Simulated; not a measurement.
**NiF3: one geometry, two states**

An SCF can end in more than one state. Here NiF3, a borrowed structure type, volume estimated, is run from each state found earlier: which lies lowest, and what else changes?

Method: DFT, r2SCAN, plane waves, PAW.

## 1. Geometry

It takes space group R-3c (No. 167, trigonal). The conventional cell has a = 4.817 Å, b = 4.817 Å, c = 13.340 Å, α = 90.00°, β = 90.00°, γ = 120.00°. Ni (site symmetry -3) has 6 F at 1.92 Å as nearest neighbours. F (site symmetry 2) has 2 Ni at 1.92 Å as nearest neighbours.

Coordinates:

```
CELL_PARAMETERS angstrom
0.00000 -2.71110 3.98132
2.21181 -1.56778 -3.98132
3.03298 1.56778 3.98132
ATOMIC_POSITIONS crystal
Ni 0.00000 0.00000 0.00000
Ni 0.50000 0.50000 0.50000
F 0.40000 0.90000 0.75000
F 0.10000 0.25000 0.75000
F 0.75000 0.60000 0.75000
F 0.60000 0.10000 0.25000
F 0.90000 0.75000 0.25000
F 0.25000 0.40000 0.25000
```

The states: A, Ni1 up, Ni2 up (collinear spin); B, Ni1 up, Ni2 down (collinear spin). Each run reads its own saved solution as saved_state.

## 2. Run from state A

File input.yaml:

```yaml
crystal:
  lattice:
    - [0.0, -2.71110559, 3.98131885]
    - [2.21181308, -1.56778385, -3.98131885]
    - [3.03297949, 1.56778385, 3.98131885]
  atoms:
    - { symbol: Ni, position: [0.0, 0.0, 0.0] }
    - { symbol: Ni, position: [0.5, 0.5, 0.5] }
    - { symbol: F, position: [0.4, 0.9, 0.75] }
    - { symbol: F, position: [0.1, 0.25, 0.75] }
    - { symbol: F, position: [0.75, 0.6, 0.75] }
    - { symbol: F, position: [0.6, 0.1, 0.25] }
    - { symbol: F, position: [0.9, 0.75, 0.25] }
    - { symbol: F, position: [0.25, 0.4, 0.25] }
  symmetry: { detect: false, time_reversal: true }
kpoints:
  mp_grid: { grid: [5, 5, 5], shift: [0, 0, 0] }
  band_path:
    path:
      - [0.0, 0.0, 0.0]
      - [0.0, 0.0, -0.5]
      - [0.26815015, -0.53630029, -0.23184985]
      - [0.46369971, -0.73184985, 0.23184985]
      - [0.0, -0.5, 0.0]
      - [0.0, 0.0, 0.0]
      - [0.36592493, -0.73184985, 0.36592493]
      - [0.36592493, -0.63407507, 0.0]
      - [0.5, -0.5, 0.0]
      - [0.0, 0.0, 0.0]
    npoints: 6
magnetization:
  spin_polarized: true
scf:
  occupations: { method: methfessel_paxton, width: 0.0445 }
  lower_state_search: "off"
  max_iter: 200
hamiltonian:
  pseudopotentials: { kind: paw }
  xc: r2scan
basis:
  ecutwfc: 500
  fft_grid_basis: typed
output:
  forces: true
  stress: true
  eigenvalues: true
  bader: true
  populations: true
  elf: true
  write_potential: true
  volumetric_format: npy
  dos:
    e_range: [-12, 8]
    de: 0.05
    projected: { site_lists: { F: [F], Ni: [Ni] } }
checkpoint:
  read: saved_state
```

## 4. State B: the run

File input.yaml:

```yaml
crystal:
  lattice:
    - [0.0, -2.71110559, 3.98131885]
    - [2.21181308, -1.56778385, -3.98131885]
    - [3.03297949, 1.56778385, 3.98131885]
  atoms:
    - { symbol: Ni, position: [0.0, 0.0, 0.0], spin: 2.0 }
    - { symbol: Ni, position: [0.5, 0.5, 0.5], spin: -2.0 }
    - { symbol: F, position: [0.4, 0.9, 0.75], spin: 0.0 }
    - { symbol: F, position: [0.1, 0.25, 0.75], spin: 0.0 }
    - { symbol: F, position: [0.75, 0.6, 0.75], spin: 0.0 }
    - { symbol: F, position: [0.6, 0.1, 0.25], spin: 0.0 }
    - { symbol: F, position: [0.9, 0.75, 0.25], spin: 0.0 }
    - { symbol: F, position: [0.25, 0.4, 0.25], spin: 0.0 }
  symmetry: { detect: false, time_reversal: true }
kpoints:
  mp_grid: { grid: [5, 5, 5], shift: [0, 0, 0] }
magnetization:
  spin_polarized: true
scf:
  occupations: { method: methfessel_paxton, width: 0.0445 }
  lower_state_search: "off"
  max_iter: 200
hamiltonian:
  pseudopotentials: { kind: paw }
  xc: r2scan
basis:
  ecutwfc: 500
  fft_grid_basis: typed
output:
  forces: true
  stress: true
  eigenvalues: true
  bader: true
  populations: true
  elf: true
  write_potential: true
  volumetric_format: npy
  dos:
    e_range: [-12, 8]
    de: 0.05
    projected: { site_lists: { F: [F], Ni: [Ni] } }
checkpoint:
  read: saved_state
```

(Steps that only read results are left out.)

What does the calculation give? Wanted: for each run, free energy; largest site moment; size of the net moment; gap; pressure; largest force.

As calculated:

| state | free energy (meV/atom) | largest site moment (μB) | size of the net moment (μB/cell) | gap (eV) | pressure (GPa) | largest force (eV/Å) | SCF cycles |
| --- | --- | --- | --- | --- | --- | --- | --- |
| A | 0.0 | 0.97 | 2.00 | metal | -11.1 | 0.66 | 15 |
| B | 30.6 | 2.13 | 0.00 | 0.74 | -4.9 | 0.38 | 17 |

**Reading.** State A lies lowest, 30.6 meV per atom under state B. They differ in kind: A is a metal, B is gapped. At the same volume their pressures differ by 6.2 GPa, the state with the larger moments having the higher pressure, so it wants the larger volume. Every run converged, so convergence alone does not show that a state is the lowest.

Limits of this run: a 3d oxide or halide that comes out metallic without a U or exact exchange, which may be an insulator in nature; the k mesh is coarse for a cell without a gap; gaps of Fe, Co and Ni magnets can come out low on these datasets.

Of two timed runs behind this (inputs of 8 atoms), the shorter took 4.5 min of wall time and the longer 4.8 min, on one thread (processor not recorded). The program was a development build.
